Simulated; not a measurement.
**C3H6Si: atomisation energy from a Python script**

How much energy holds C3H6Si together? Wanted for C3H6Si: an atomisation energy. SMILES: C#C[SiH2]C.

Computed with an electronic-structure code through its Python package. Level of theory: PBE+D3(BJ)/pcseg-2.

### 1 Starting point

Bond lengths: C1–C2 1.143 Å, C2–Si3 1.844 Å, Si3–C4 1.821 Å, C1–H5 1.130 Å, Si3–H6 1.513 Å, Si3–H7 1.523 Å, C4–H8 1.064 Å, C4–H9 1.176 Å, C4–H10 1.111 Å. Angles: C1–C2–Si3 178.3°, C2–C1–H5 177.3°, C2–Si3–C4 115.5°, C2–Si3–H6 110.1°, C2–Si3–H7 110.9°, C4–Si3–H6 108.2°, C4–Si3–H7 106.8°, H6–Si3–H7 104.8°, Si3–C4–H8 115.0°, Si3–C4–H9 109.8°, Si3–C4–H10 112.0°, H8–C4–H9 106.8°, H8–C4–H10 109.4°, H9–C4–H10 103.1°.

The script holds or builds the structure itself.

### 2 The script

Contents of tae_c3h6si.py:

```python
'''Energy to split C3H6Si into its atoms.'''

from collections import Counter

import dft as az


def energy(molecule, charge=0, unpaired=0):
    calc = (
        molecule.calculation()
        .basis(gaussian='pcseg-2')  # the orbital basis, by name
        .functional('pbe', dispersion='d3bj')
    )
    if charge:
        calc = calc.charge(charge)
    if unpaired:
        calc = calc.spin('collinear', total=unpaired)
    report = calc.run(threads=1).report
    if report['published_state_doubts']:
        print('  doubts:', report['published_state_doubts'])
    return report['free_energy_ev']

geometry_ang = [
    ('C', (-1.4497, 1.1912, -1.8218)),
    ('C', (-0.6244, 0.8635, -1.1026)),
    ('Si', (0.7157, 0.2907, 0.0266)),
    ('C', (0.2743, -1.0899, 1.1285)),
    ('H', (-2.2735, 1.5588, -2.5018)),
    ('H', (1.2019, 1.4405, 0.8821)),
    ('H', (1.9408, -0.1504, -0.7631)),
    ('H', (1.0496, -1.4076, 1.7849)),
    ('H', (-0.6382, -0.7829, 1.8047)),
    ('H', (-0.1134, -1.9651, 0.5654)),
]
c3h6si = az.Crystal.molecule()
for symbol, xyz in geometry_ang:
    c3h6si = c3h6si.atom(symbol, xyz)

# unpaired electrons of the ground-state atoms
unpaired = {'C': 2, 'Si': 2, 'H': 1}
counts = Counter(site.symbol for site in c3h6si.cartesian_sites)
atom_energy = {s: energy(az.Crystal.molecule().atom(s, (0, 0, 0)), 0, unpaired[s]) for s in counts}
whole = energy(c3h6si, 0, 0)
for s, e in atom_energy.items():
    print(f'{s:2s} x{counts[s]}  {e:14.5f} eV')
print(f'C3H6Si: {whole:.5f} eV')
split = sum(counts[s] * e for s, e in atom_energy.items()) - whole
print(f'atomisation energy (no zero-point term): {split:.3f} eV, {split / sum(counts.values()):.3f} eV an atom')
```

### 3 The calls as engine input

The package turns the script's settings into the engine's input (first run):

```yaml
crystal:
  periodic: [false, false, false]
  atoms:
    - { symbol: C, position_ang: [0.0, 0.0, 0.0] }
basis:
  gaussian:
    orbitals: pcseg-2
hamiltonian:
  xc: pbe
  dispersion: d3bj
magnetization:
  spin_polarized: true
  initial_magnetization: 2.0
```

### 4 The run

On the command line:

```sh
$ python tae_c3h6si.py
```

Output:

```text
C  x3     -1028.48099 eV
Si x1     -7870.36082 eV
H  x6       -13.60312 eV
C3H6Si: -11077.64002 eV
atomisation energy (no zero-point term): 40.217 eV, 4.022 eV an atom
```

Wall time 4.8 s (1 thread of Arm Neoverse V2, shared host); peak memory 0.27 GiB.

### 5 What changed from run to run

The engine's inputs for the other runs:

Run 2, against run 1:

```diff
@@ -4 +4 @@
-    - { symbol: C, position_ang: [0.0, 0.0, 0.0] }
+    - { symbol: Si, position_ang: [0.0, 0.0, 0.0] }
```

Run 3, against run 1:

```diff
@@ -4 +4 @@
-    - { symbol: C, position_ang: [0.0, 0.0, 0.0] }
+    - { symbol: H, position_ang: [0.0, 0.0, 0.0] }
@@ -13 +13 @@
-  initial_magnetization: 2.0
+  initial_magnetization: 1.0
```

Run 4, against run 1:

```diff
@@ -4 +4,10 @@
-    - { symbol: C, position_ang: [0.0, 0.0, 0.0] }
+    - { symbol: C, position_ang: [-1.4497, 1.1912, -1.8218] }
+    - { symbol: C, position_ang: [-0.6244, 0.8635, -1.1026] }
+    - { symbol: Si, position_ang: [0.7157, 0.2907, 0.0266] }
+    - { symbol: C, position_ang: [0.2743, -1.0899, 1.1285] }
+    - { symbol: H, position_ang: [-2.2735, 1.5588, -2.5018] }
+    - { symbol: H, position_ang: [1.2019, 1.4405, 0.8821] }
+    - { symbol: H, position_ang: [1.9408, -0.1504, -0.7631] }
+    - { symbol: H, position_ang: [1.0496, -1.4076, 1.7849] }
+    - { symbol: H, position_ang: [-0.6382, -0.7829, 1.8047] }
+    - { symbol: H, position_ang: [-0.1134, -1.9651, 0.5654] }
@@ -11,3 +19,0 @@
-magnetization:
-  spin_polarized: true
-  initial_magnetization: 2.0
```

### 6 The engine's runs

One row for each of the 4 runs:

```
run  system  unpaired or total moment  energy (eV)  <S²>  SCF cycles  CPU time (s)
  1       C                         2   -1028.4810  2.00          29          0.22
  2      Si                         2   -7870.3608  2.00          42          0.71
  3       H                         1     -13.6031  0.75           7          0.04
  4  C3H6Si                   not set  -11077.6400  0.00          18           3.5
```

Totals carry meaning only in balanced differences at one level of theory.

### 7 Summary of results

```
                         quantity      value
atomisation energy, no zero point  40.217 eV
                    runs compared          4
```

What this shows: Zero-point motion and spin-orbit terms of the atoms are left out, and both would lower it. 40.217 eV from the electronic energies, without the zero-point term. The geometry is a force-field or estimated start, not a minimum of this method, and the basis set is short of its limit. All parts are taken at fixed geometry, without zero-point energy.
